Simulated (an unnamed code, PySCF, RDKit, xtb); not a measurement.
# Isomers of C3H13BSSi, a sample narrowed down, part 3 of 3

Which of a sample of isomers of C3H13BSSi is the most stable in the gas at 298.15 K, and what are its properties? The sample is small against all isomers, and the most stable one of this formula need not be in it.

xtb, the unnamed code and PySCF; isolated molecules. The steps go on from the part before.

### 14 Electronic excitations (TD-PBE0/def2-SVPD)

An in-house driver calls PySCF's response routines at TD-PBE0/def2-SVPD; it has no typed input.

The log of the run:

```text
coarse grid: 15656 points
cycle   1  E = -833.7692880518  dE = -3.140e-02  |g| = 4.310e-01  |ddm| = 5.127e+00
cycle   2  E = -833.7539665987  dE =  1.532e-02  |g| = 4.945e-01  |ddm| = 1.736e+00
cycle   3  E = -833.8298415187  dE = -7.587e-02  |g| = 3.392e-02  |ddm| = 8.477e-01
cycle   4  E = -833.8300605474  dE = -2.190e-04  |g| = 2.059e-02  |ddm| = 8.674e-02
cycle   5  E = -833.8301709010  dE = -1.104e-04  |g| = 4.869e-03  |ddm| = 3.732e-02
cycle   6  E = -833.8301776390  dE = -6.738e-06  |g| = 1.297e-03  |ddm| = 1.091e-02
final grid: 138344 points
cycle   7  E = -833.9231892585  dE = -3.332e-05  |g| = 8.973e-03  |ddm| = 1.115e-01
cycle   8  E = -833.9231763271  dE =  1.293e-05  |g| = 1.131e-02  |ddm| = 2.681e-02
cycle   9  E = -833.9232108103  dE = -3.448e-05  |g| = 6.958e-04  |ddm| = 1.562e-02
cycle  10  E = -833.9232109543  dE = -1.440e-07  |g| = 1.861e-04  |ddm| = 1.571e-03
cycle  11  E = -833.9232109635  dE = -9.200e-09  |g| = 5.055e-05  |ddm| = 3.912e-04
cycle  12  E = -833.9232109642  dE = -7.753e-10  |g| = 1.304e-05  |ddm| = 1.506e-04
converged SCF energy = -833.9232109642

Static polarisability (au): isotropic 107.998, principal 89.529 109.498 124.967

Singlet excitations
state   eV       nm        f      main configurations
  1   6.0410    205.2   0.01310   H->L 0.72, H-1->L 0.20
  2   6.2816    197.4   0.02035   H-1->L 0.57, H->L 0.26
  3   6.3500    195.3   0.00235   H->L+1 0.80, H-1->L 0.10
  4   6.6057    187.7   0.00333   H-1->L+1 0.78, H->L+1 0.10
  5   6.7470    183.8   0.00170   H-2->L 0.89
  6   7.0053    177.0   0.00667   H->L+2 0.88
  7   7.0560    175.7   0.01994   H-2->L+1 0.90
  8   7.2392    171.3   0.00412   H-1->L+2 0.88

Triplet excitations (Tamm-Dancoff, eV): 5.6707 5.9384 6.0399
```

The roots found:

```tsv
excited state	energy (eV)	strength
1	6.041	0.0131
2	6.282	0.0204
3	6.350	0.0024
4	6.606	0.0033
5	6.747	0.0017
6	7.005	0.0067
7	7.056	0.0199
8	7.239	0.0041
```

### 15 NMR shieldings (GIAO PBE0/pcSseg-1)

An in-house driver calls PySCF's response routines at GIAO PBE0/pcSseg-1; it has no typed input.

The log of the run:

```text
coarse grid: 15656 points
cycle   1  E = -834.0789155377  dE =  1.395e-02  |g| = 4.492e-01  |ddm| = 3.597e+00
cycle   2  E = -834.0661879121  dE =  1.273e-02  |g| = 5.045e-01  |ddm| = 1.034e+00
cycle   3  E = -834.1414879136  dE = -7.530e-02  |g| = 3.206e-02  |ddm| = 5.418e-01
cycle   4  E = -834.1416764287  dE = -1.885e-04  |g| = 1.796e-02  |ddm| = 4.262e-02
cycle   5  E = -834.1417545191  dE = -7.809e-05  |g| = 4.657e-03  |ddm| = 1.957e-02
cycle   6  E = -834.1417602783  dE = -5.759e-06  |g| = 1.242e-03  |ddm| = 5.642e-03
final grid: 138344 points
cycle   7  E = -834.1777763489  dE = -2.776e-05  |g| = 9.318e-03  |ddm| = 2.657e-02
cycle   8  E = -834.1777635507  dE =  1.280e-05  |g| = 1.169e-02  |ddm| = 1.702e-02
cycle   9  E = -834.1777983714  dE = -3.482e-05  |g| = 6.868e-04  |ddm| = 9.803e-03
cycle  10  E = -834.1777984982  dE = -1.267e-07  |g| = 1.861e-04  |ddm| = 9.316e-04
cycle  11  E = -834.1777985069  dE = -8.770e-09  |g| = 4.572e-05  |ddm| = 1.998e-04
cycle  12  E = -834.1777985075  dE = -5.414e-10  |g| = 1.180e-05  |ddm| = 6.310e-05
converged SCF energy = -834.1777985075

GIAO shielding tensors (ppm)
atom      isotropic    diamagn.    paramagn.     s11        s22        s33       span
  0 C      182.635     248.707     -66.072    174.294    183.977    189.633     15.340
  1 C      144.225     254.288    -110.063    117.114    143.673    171.888     54.774
  2 C      167.668     246.415     -78.747    154.042    164.114    184.848     30.807
  3 B      103.233     191.330     -88.097     69.698    102.913    137.087     67.388
  4 S      591.954    1061.705    -469.750    443.672    558.075    774.116    330.444
  5 Si     389.768     880.438    -490.670    331.923    387.637    449.744    117.822
  6 H       30.965      28.561       2.404     26.915     27.265     38.714     11.799
  7 H       31.171      30.756       0.415     26.593     30.844     36.075      9.482
  8 H       30.945      30.716       0.230     26.705     29.250     36.881     10.176
  9 H       28.322      32.587      -4.264     24.242     27.677     33.048      8.806
 10 H       28.143      32.183      -4.039     23.884     27.694     32.853      8.969
 11 H       26.707      28.959      -2.252     22.715     24.876     32.530      9.814
 12 H       27.064      29.862      -2.798     24.090     25.133     31.969      7.879
 13 H       26.758      29.507      -2.749     22.673     25.687     31.914      9.242
 14 H       28.944      33.823      -4.879     23.808     28.866     34.157     10.349
 15 H       28.574      33.354      -4.780     22.510     28.169     35.044     12.534
 16 H       30.161      29.190       0.971     25.056     30.028     35.397     10.341
 17 H       29.931      28.961       0.969     25.625     28.118     36.049     10.425
 18 H       29.817      27.301       2.516     24.913     26.565     37.973     13.060
```

Isotropic shieldings, averaged over atoms that the bond graph makes equivalent (absolute, not shifts):

```tsv
atoms	shielding (ppm)
C1	182.6
C2	144.2
C3	167.7
B4	103.2
S5	592.0
Si6	389.8
H7, H8, H9	31.03
H10, H11	28.23
H12, H13, H14	26.84
H15, H16	28.76
H17, H18, H19	29.97
```

### 16 The cation at the same geometry (PBE0/def2-SVPD)

input.yaml

```yaml
crystal:
  periodic: [false, false, false]
  atoms:
    - symbol: C
      position_ang: [0.457241, -2.541401, -1.475666]
    - symbol: C
      position_ang: [-0.413479, 1.260043, 0.676466]
    - symbol: C
      position_ang: [-1.153299, 2.587687, 0.595108]
    - symbol: B
      position_ang: [0.755373, -1.395185, -0.396255]
    - symbol: S
      position_ang: [-0.515165, 0.242757, -0.864714]
    - symbol: Si
      position_ang: [0.816879, 1.339454, -2.220350]
    - symbol: H
      position_ang: [1.095037, -3.408876, -1.222608]
    - symbol: H
      position_ang: [0.710260, -2.270421, -2.516091]
    - symbol: H
      position_ang: [-0.584910, -2.904505, -1.464868]
    - symbol: H
      position_ang: [1.858553, -0.869047, -0.438249]
    - symbol: H
      position_ang: [0.350977, -1.594680, 0.738312]
    - symbol: H
      position_ang: [0.095950, 2.504032, -2.805362]
    - symbol: H
      position_ang: [1.997503, 1.805151, -1.445863]
    - symbol: H
      position_ang: [1.178092, 0.370173, -3.282960]
    - symbol: H
      position_ang: [0.651809, 1.381680, 0.923328]
    - symbol: H
      position_ang: [-0.849279, 0.596080, 1.437231]
    - symbol: H
      position_ang: [-0.709642, 3.265524, -0.151477]
    - symbol: H
      position_ang: [-2.213471, 2.443673, 0.336301]
    - symbol: H
      position_ang: [-1.106724, 3.096528, 1.571766]
basis:
  gaussian: {orbitals: def2-SVPD}
total_charge: 1
magnetization: {spin_polarized: true, initial_magnetization: 1}
hamiltonian: {xc: pbe0}
```

Run with:

```
$ dft run input.yaml --threads 4 --pin off --max-ram 7830MiB --events-out events.jsonl --progress --plain --runs-dir runs
```

The log of the run (excerpt; [...] marks lines left out):

```text
Warning: RAYON_NUM_THREADS=4 ignored (pool sized by the plan → 4); use --threads N
Functional definition: PBE0
  name "PBE0"
[...]
2018 factors; their error is unknown
[...]
mean field -22682.62605342 eV, -833.5711326270 hartree, gradient 5.0e-6 eV, S^2 0.757477; 5 other end points of the search recorded, 0 dependent functions left out
reference -22682.62610317 eV, -833.5711344555 hartree; 33, 32 occupied and 202, 203 virtual orbitals, 2018 factors
Total energy: -22682.62610317 eV, -833.5711344555 hartree
```

Run time: 28 s. Hardware: 4 threads of Arm Neoverse V2, shared host; peak memory 1.5 GiB.

Difference from the parent: 9.58 eV.

### 17 The anion at the same geometry (PBE0/def2-SVPD)

input.yaml: that of step 16 with these lines changed.

```diff
@@ -42,5 +42,11 @@
 basis:
-  gaussian: {orbitals: def2-SVPD}
-total_charge: 1
-magnetization: {spin_polarized: true, initial_magnetization: 1}
-hamiltonian: {xc: pbe0}
+  gaussian:
+    orbitals: def2-SVPD
+total_charge: -1
+magnetization:
+  spin_polarized: true
+  initial_magnetization: 1
+hamiltonian:
+  xc: pbe0
+scf:
+  lower_state_search: "off"
```

Run with:

```
$ dft run input.yaml --threads 4 --pin off --max-ram 7830MiB --events-out events.jsonl --progress --plain --runs-dir runs
```

The log of the run (excerpt; [...] marks lines left out):

```text
Warning: RAYON_NUM_THREADS=4 ignored (pool sized by the plan → 4); use --threads N
Functional definition: PBE0
  name "PBE0"
[...]
2018 factors; their error is unknown
[...]
mean field -22691.34210254 eV, -833.8914415244 hartree, gradient 1.6e-6 eV, S^2 0.752474; 0 other end points of the search recorded, 0 dependent functions left out
reference -22691.34216081 eV, -833.8914436654 hartree; 34, 33 occupied and 201, 202 virtual orbitals, 2018 factors
Total energy: -22691.34216081 eV, -833.8914436654 hartree
Checks for a lower state left out: stability, starts, cluster_reference, orbital_swaps, neighbouring_geometries, increment
```

Wall time 6.9 s (4 threads of Arm Neoverse V2, shared host); peak memory 0.96 GiB.

Parent less the species with the added electron: -0.86 eV. The extra electron isn't bound at this geometry, so the number measures the basis, not the molecule.

### 18 The triplet at the same geometry (PBE0/def2-SVPD)

input.yaml

```yaml
crystal:
  periodic: [false, false, false]
  atoms:
    - {symbol: C, position_ang: [0.457241, -2.541401, -1.475666]}
    - {symbol: C, position_ang: [-0.413479, 1.260043, 0.676466]}
    - {symbol: C, position_ang: [-1.153299, 2.587687, 0.595108]}
    - {symbol: B, position_ang: [0.755373, -1.395185, -0.396255]}
    - {symbol: S, position_ang: [-0.515165, 0.242757, -0.864714]}
    - {symbol: Si, position_ang: [0.816879, 1.339454, -2.220350]}
    - {symbol: H, position_ang: [1.095037, -3.408876, -1.222608]}
    - {symbol: H, position_ang: [0.710260, -2.270421, -2.516091]}
    - {symbol: H, position_ang: [-0.584910, -2.904505, -1.464868]}
    - {symbol: H, position_ang: [1.858553, -0.869047, -0.438249]}
    - {symbol: H, position_ang: [0.350977, -1.594680, 0.738312]}
    - {symbol: H, position_ang: [0.095950, 2.504032, -2.805362]}
    - {symbol: H, position_ang: [1.997503, 1.805151, -1.445863]}
    - {symbol: H, position_ang: [1.178092, 0.370173, -3.282960]}
    - {symbol: H, position_ang: [0.651809, 1.381680, 0.923328]}
    - {symbol: H, position_ang: [-0.849279, 0.596080, 1.437231]}
    - {symbol: H, position_ang: [-0.709642, 3.265524, -0.151477]}
    - {symbol: H, position_ang: [-2.213471, 2.443673, 0.336301]}
    - {symbol: H, position_ang: [-1.106724, 3.096528, 1.571766]}
basis:
  gaussian: {orbitals: def2-SVPD}
hamiltonian: {xc: pbe0}
magnetization: {spin_polarized: true, initial_magnetization: 2}
```

Run with:

```
$ dft run input.yaml --threads 4 --pin off --max-ram 7830MiB --events-out events.jsonl --progress --plain --runs-dir runs
```

The log of the run (excerpt; [...] marks lines left out):

```text
Warning: RAYON_NUM_THREADS=4 ignored (pool sized by the plan → 4); use --threads N
Functional definition: PBE0
  name "PBE0"
[...]
2018 factors; their error is unknown
[...]
mean field -22686.40441767 eV, -833.7099849520 hartree, gradient 3.1e-6 eV, S^2 2.007213; 7 other end points of the search recorded, 0 dependent functions left out
reference -22686.40447883 eV, -833.7099871998 hartree; 34, 32 occupied and 201, 203 virtual orbitals, 2018 factors
Total energy: -22686.40447883 eV, -833.7099871998 hartree
```

Wall time 24 s (4 threads of Arm Neoverse V2, shared host); peak memory 1.1 GiB.

It lies 5.80 eV above the singlet.

### 19 Summary of results

What follows sums up all 3 parts.

```
                                           quantity                                                                     value
                             lowest structure found                                           C[BH2-][S@+]([SiH3])CC, singlet
                                      next finalist                 CC[BH2-][S@+](C)[SiH3], singlet, 2.0 kcal/mol higher in G
          share at equilibrium, among the finalists                                                                    96.8 %
                                             funnel  16 starts, 16 minima at GFN2-xTB, 10 screening runs, 4 relaxed, 3 ranked
                     dipole moment (PBE0/def2-SVPD)                                                                    4.19 D
                       HOMO energy (PBE0/def2-SVPD)                                                                  -7.67 eV
                       LUMO energy (PBE0/def2-SVPD)                                                                  -0.48 eV
                     HOMO–LUMO gap (PBE0/def2-SVPD)                                                                   7.20 eV
              lowest excitation (TD-PBE0/def2-SVPD)                                                       6.04 eV (f = 0.013)
       strongest of the states computed, same level                                                       6.28 eV (f = 0.020)
lowest triplet excitation, same level, Tamm-Dancoff                                                                   5.67 eV
                         vertical ionisation energy                                                                   9.58 eV
                         vertical electron affinity                        -0.86 eV (unbound: the value depends on the basis)
                      vertical triplet less singlet                                                                  +5.80 eV
```

What this shows: The search ends on `C[BH2-][S@+]([SiH3])CC`. The margin, 2.0 kcal/mol, is modest. GFN2-xTB, HF/STO-3G, r2SCAN-D4/def2-SVP, B3LYP/def2-SVP, HF/def2-SVP and MP2/def2-SVP already put its bonding pattern lowest among the structures in one piece. 8 minima inside the window were never screened. Lowest found is not proven lowest: the search is finite, and each finalist counts with one conformer. Only 4 drawn patterns were tried, so whole families of isomers are missing, and the result ranks this sample alone.
